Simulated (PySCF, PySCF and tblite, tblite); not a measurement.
# C6H9F3S: conformers and averaged spectra, part 2 of 2

PySCF and tblite. Atoms count from 0.

## Step 5: Shieldings, conformer 2: wB97X-D/6-31G*

The job: settings as JSON, then the geometry in Å.

```
{"job": {"xc": "wB97X-D", "basis": "6-31G*", "kind": "nmr", "pop": false}, "charge": 0, "multiplicity": 1}
F     -2.709540     0.403668    -0.563232
C     -1.697859    -0.469416    -0.415429
F     -2.261482    -1.641731    -0.075486
F     -1.185530    -0.649408    -1.640185
C     -0.712423     0.000389     0.649662
C     -0.153435     1.396381     0.337095
C      0.872732     1.424255    -0.785807
S      2.330294     0.424107    -0.356893
C      1.434113    -1.147833    -0.171315
C      0.379846    -1.044831     0.920729
H     -1.331587     0.080956     1.552561
H     -0.981262     2.063270     0.082271
H      0.318262     1.776166     1.245969
H      0.471732     1.050111    -1.726829
H      1.237953     2.438971    -0.935129
H      2.182969    -1.890425     0.098956
H      1.008579    -1.410154    -1.139010
H      0.875497    -0.772553     1.855109
H     -0.088664    -2.022671     1.059500
```

Log:

```text
coarse grid: 16984 points
cycle   1  E = -931.4921085089  dE =  1.798e+00  |g| = 9.583e-01  |ddm| = 4.010e+00
cycle   2  E = -931.4782907000  dE =  1.382e-02  |g| = 1.095e+00  |ddm| = 1.270e+00
cycle   3  E = -931.6678037375  dE = -1.895e-01  |g| = 4.848e-02  |ddm| = 6.285e-01
cycle   4  E = -931.6683452820  dE = -5.415e-04  |g| = 2.300e-02  |ddm| = 7.866e-02
cycle   5  E = -931.6684775902  dE = -1.323e-04  |g| = 5.222e-03  |ddm| = 3.029e-02
cycle   6  E = -931.6684853469  dE = -7.757e-06  |g| = 1.243e-03  |ddm| = 8.752e-03
final grid: 162160 points
cycle   7  E = -931.6129237426  dE = -1.666e-04  |g| = 1.151e-02  |ddm| = 4.531e-02
cycle   8  E = -931.6129271318  dE = -3.389e-06  |g| = 1.176e-02  |ddm| = 1.925e-02
cycle   9  E = -931.6129523479  dE = -2.522e-05  |g| = 7.972e-04  |ddm| = 8.861e-03
cycle  10  E = -931.6129524876  dE = -1.397e-07  |g| = 4.342e-04  |ddm| = 1.135e-03
cycle  11  E = -931.6129525287  dE = -4.108e-08  |g| = 9.677e-05  |ddm| = 4.904e-04
cycle  12  E = -931.6129525310  dE = -2.284e-09  |g| = 1.807e-05  |ddm| = 1.266e-04
cycle  13  E = -931.6129525311  dE = -1.714e-10  |g| = 6.299e-06  |ddm| = 6.178e-05
converged SCF energy = -931.6129525311

GIAO shielding tensors (ppm)
atom      isotropic    diamagn.    paramagn.     s11        s22        s33       span
  0 F      280.322     472.415    -192.094    193.801    284.447    362.717    168.915
  1 C       67.345     241.869    -174.525     62.746     64.108     75.180     12.435
  2 F      280.315     472.425    -192.111    193.802    284.483    362.659    168.857
  3 F      278.365     476.785    -198.419    212.601    289.362    333.133    120.533
  4 C      158.805     244.918     -86.113    151.139    152.598    172.677     21.537
  5 C      169.244     244.627     -75.383    156.847    173.911    176.974     20.127
  6 C      170.019     247.870     -77.851    164.191    166.943    178.923     14.732
  7 S      548.726    1054.629    -505.903    424.627    547.025    674.526    249.899
  8 C      170.031     247.873     -77.842    164.219    166.950    178.925     14.706
  9 C      169.218     244.628     -75.410    156.795    173.887    176.973     20.178
 10 H       30.298      29.874       0.423     27.398     28.208     35.286      7.887
 11 H       30.233      30.059       0.174     25.552     29.211     35.936     10.384
 12 H       30.615      30.086       0.529     26.893     28.599     36.353      9.460
 13 H       29.397      30.528      -1.132     25.412     28.661     34.118      8.705
 14 H       30.360      29.333       1.027     24.608     28.164     38.308     13.700
 15 H       30.362      29.337       1.025     24.610     28.164     38.311     13.701
 16 H       29.401      30.532      -1.132     25.416     28.665     34.121      8.705
 17 H       30.615      30.088       0.528     26.896     28.600     36.351      9.455
 18 H       30.231      30.060       0.171     25.551     29.209     35.932     10.381
```

Wall time 35 s (1 thread of Arm Neoverse V1, shared host); peak memory 0.88 GiB.

In short: HOMO -8.14 eV, LUMO 3.10 eV; dipole 1.36 D.

## Step 6: Single-point energy, conformer 2: PBE0/def2-SVP

Changed since step 5:

```diff
@@ -1,2 +1,2 @@
-{"job": {"xc": "wB97X-D", "basis": "6-31G*", "kind": "nmr", "pop": false}, "charge": 0, "multiplicity": 1}
+{"job": {"xc": "PBE0", "basis": "def2-SVP", "kind": "sp"}, "charge": 0, "multiplicity": 1}
 F     -2.709540     0.403668    -0.563232
```

Log:

```text
coarse grid: 16984 points
cycle   1  E = -930.3350425851  dE =  1.385e+00  |g| = 8.810e-01  |ddm| = 4.545e+00
cycle   2  E = -930.2191074319  dE =  1.159e-01  |g| = 1.248e+00  |ddm| = 1.655e+00
cycle   3  E = -930.4766646358  dE = -2.576e-01  |g| = 6.075e-02  |ddm| = 9.613e-01
cycle   4  E = -930.4772847751  dE = -6.201e-04  |g| = 3.313e-02  |ddm| = 1.049e-01
cycle   5  E = -930.4775342044  dE = -2.494e-04  |g| = 7.973e-03  |ddm| = 4.232e-02
cycle   6  E = -930.4775500595  dE = -1.586e-05  |g| = 1.654e-03  |ddm| = 1.593e-02
cycle   7  E = -930.4775507174  dE = -6.579e-07  |g| = 5.253e-04  |ddm| = 2.882e-03
final grid: 162160 points
cycle   8  E = -930.5876545574  dE = -5.407e-05  |g| = 9.578e-03  |ddm| = 5.140e-02
cycle   9  E = -930.5876355366  dE =  1.902e-05  |g| = 1.325e-02  |ddm| = 2.483e-02
cycle  10  E = -930.5876769277  dE = -4.139e-05  |g| = 7.413e-04  |ddm| = 1.501e-02
cycle  11  E = -930.5876770472  dE = -1.195e-07  |g| = 1.707e-04  |ddm| = 1.406e-03
cycle  12  E = -930.5876770517  dE = -4.530e-09  |g| = 8.171e-05  |ddm| = 2.685e-04
cycle  13  E = -930.5876770530  dE = -1.274e-09  |g| = 1.470e-05  |ddm| = 9.613e-05
cycle  14  E = -930.5876770530  dE = -4.547e-11  |g| = 4.199e-06  |ddm| = 2.173e-05
converged SCF energy = -930.5876770530
```

Wall time 16 s (1 thread of Arm Neoverse V1, shared host); peak memory 0.67 GiB.

This run: HOMO -6.32 eV, LUMO 1.42 eV; dipole 1.35 D.

## Step 7: Averages: properties at wB97X-D/6-31G*

The job: settings as JSON, then the geometry in Å.

```
{"job": {"study": "conf", "smiles": "FC(F)(F)C1CCSCC1", "search": {"seed": 9315, "n_embed": 60, "ff_keep": 14, "window": 3.0, "nmax": 10, "temps": [220, 260, 298.15, 340, 380], "t_ref": 298.15, "order": 0.0005}, "level": {"nmr": {"xc": "wB97X-D", "basis": "6-31G*"}, "sp": {"xc": "PBE0", "basis": "def2-SVP"}}, "kind": "conf"}, "charge": 0, "multiplicity": 1}
F     -2.790227    -0.507646     0.856969
C     -1.699885    -1.159724     0.421525
F     -1.513458    -2.184296     1.269516
F     -2.027122    -1.699924    -0.760590
C     -0.481194    -0.252265     0.338133
C     -0.776664     0.915915    -0.608680
C      0.378800     1.902598    -0.643150
S      1.879078     1.134033    -1.327980
C      1.995920    -0.220389    -0.118709
C      0.733728    -1.066972    -0.118660
H     -0.311413     0.127925     1.352759
H     -0.953072     0.529126    -1.615041
H     -1.680124     1.434520    -0.277662
H      0.151602     2.743537    -1.295344
H      0.614279     2.275471     0.354961
H      2.182280     0.217135     0.863388
H      2.859440    -0.811478    -0.417116
H      0.874505    -1.919044     0.551372
H      0.553722    -1.449272    -1.126109
```

Log:

```text
conformer  sym    E(xTB)   E(DFT)   G(298.15 K)  weight  dipole/D
    1     Cs      0.000    0.000    0.000   0.8957    1.549
    2     Cs      1.724    0.795    1.274   0.1043    1.347

mean shielding (ppm) by class
class atoms           220 K      260 K   298.15 K      340 K      380 K
  0 F  0,2,3        289.528     289.28    289.055     288.83    288.636
  1 C  1             68.256     68.233     68.212     68.191     68.174
  2 C  4            152.973     153.12    153.253    153.386      153.5
  3 C  5,9          168.003    168.034    168.062     168.09    168.114
  4 C  6,8          166.375    166.467     166.55    166.633    166.705
  5 S  7             542.49    542.646    542.788    542.931    543.053
  6 H  10            30.624     30.616     30.608     30.601     30.594
  7 H  11,18         30.627     30.617     30.608     30.599     30.591
  8 H  12,17         30.338     30.345     30.351     30.357     30.363
  9 H  13,16         29.984      29.97     29.956     29.943     29.931
 10 H  14,15         30.029     30.037     30.045     30.052     30.059
```

The search (ETKDG, MMFF94s, GFN2-xTB) embedded 60 structures, kept 4 distinct ones after the force field and 4 after xTB; 2 were carried on (window 3.0 kcal/mol at the search's own energies). Energies: PBE0/def2-SVP with D3(BJ).

Conformer by conformer (298 K):

```
no.  group  mirror pair  ΔE xTB  ΔE DFT    ΔG  weight (%)  μ (D)     A, B, C (GHz)
  1     Cs           no    0.00    0.00  0.00        89.6   1.55  2.37, 0.68, 0.60
  2     Cs           no    1.72    0.80  1.27        10.4   1.35  2.12, 0.81, 0.73
```

Energies in kcal/mol. ΔG holds xTB vibrations and rotation, symmetry numbers and mirror pairs.

Weights (%) by temperature:

```
no.  220 K  260 K  298 K  340 K  380 K
  1   94.1   91.7   89.6   87.4   85.6
  2    5.9    8.3   10.4   12.6   14.4
```

Other ways of weighting, at the same temperature:

```
                                  scheme    1   2  mean μ (D)
                         DFT free energy   90  10        1.53
            DFT energy, symmetry counted   79  21        1.51
                        DFT energy alone   79  21        1.51
            xTB energy, symmetry counted   95   5        1.54
                         xTB free energy   98   2        1.54
                   lowest conformer only  100   0        1.55
                           equal weights   50  50        1.45
conformers found from three starts alone  100   0        1.55
```

Shifts against references run at the same level (13C TMS 196.9, 19F CFCl3 205.1, 1H TMS 32.52 ppm of shielding), by class of atoms, at 298 K:

```
     atoms                         environment    no. 1    no. 2  average
        C1                          CF3 carbon    128.5    129.5    128.6
        C4                    sp3 CH in a ring     44.2     38.0     43.6
    C6, C8                 sp3 CH2 bonded to S     30.7     26.8     30.3
    C5, C9                   sp3 CH2 in a ring     28.9     27.6     28.8
  H13, H16  hydrogen on an sp3 CH2 bonded to S     2.50     3.12     2.56
  H14, H15  hydrogen on an sp3 CH2 bonded to S     2.51     2.16     2.47
  H12, H17    hydrogen on an sp3 CH2 in a ring     2.20     1.90     2.17
       H10     hydrogen on an sp3 CH in a ring     1.87     2.22     1.91
  H11, H18    hydrogen on an sp3 CH2 in a ring     1.87     2.29     1.91
F0, F2, F3             fluorine of a CF3 group    -85.1    -74.6    -84.0
        S7                      sulfide sulfur  542 (σ)  549 (σ)  543 (σ)
```

Effective distances for nuclear Overhauser effects, ⟨r⁻⁶⟩^(−1/6) over all pairs of two classes (Å): H11···H12 1.98; H13···H14 1.99; H10···H12 2.48; H10···H14 2.59; H11···H13 2.79; H12···H13 2.80; H12···H14 2.80; H10···H11 2.95.

## Step 8: Results

This closing draws on all 2 parts.

| quantity | value |
| --- | --- |
| conformers | 2; the first in weight is no. 1 (Cs), 90 % at 298 K |
| root-mean-square dipole | 1.53 D |
| averaged 13C shifts (wB97X-D/6-31G*) | 128.6, 43.6, 30.3, 28.8 ppm |
| averaged 1H shifts (wB97X-D/6-31G*) | 2.56, 2.47, 2.17, 1.91, 1.91 ppm |
| averaged 19F shifts (wB97X-D/6-31G*) | -84.0 ppm |

**Reading.** At 298 K conformer 1 holds 90 % of the ensemble (94 % at 220 K, 86 % at 380 K). Among conformers over 5 %, H13, H16 differ by 0.62 ppm, while the average moves by 0.05 ppm from 220 to 380 K.
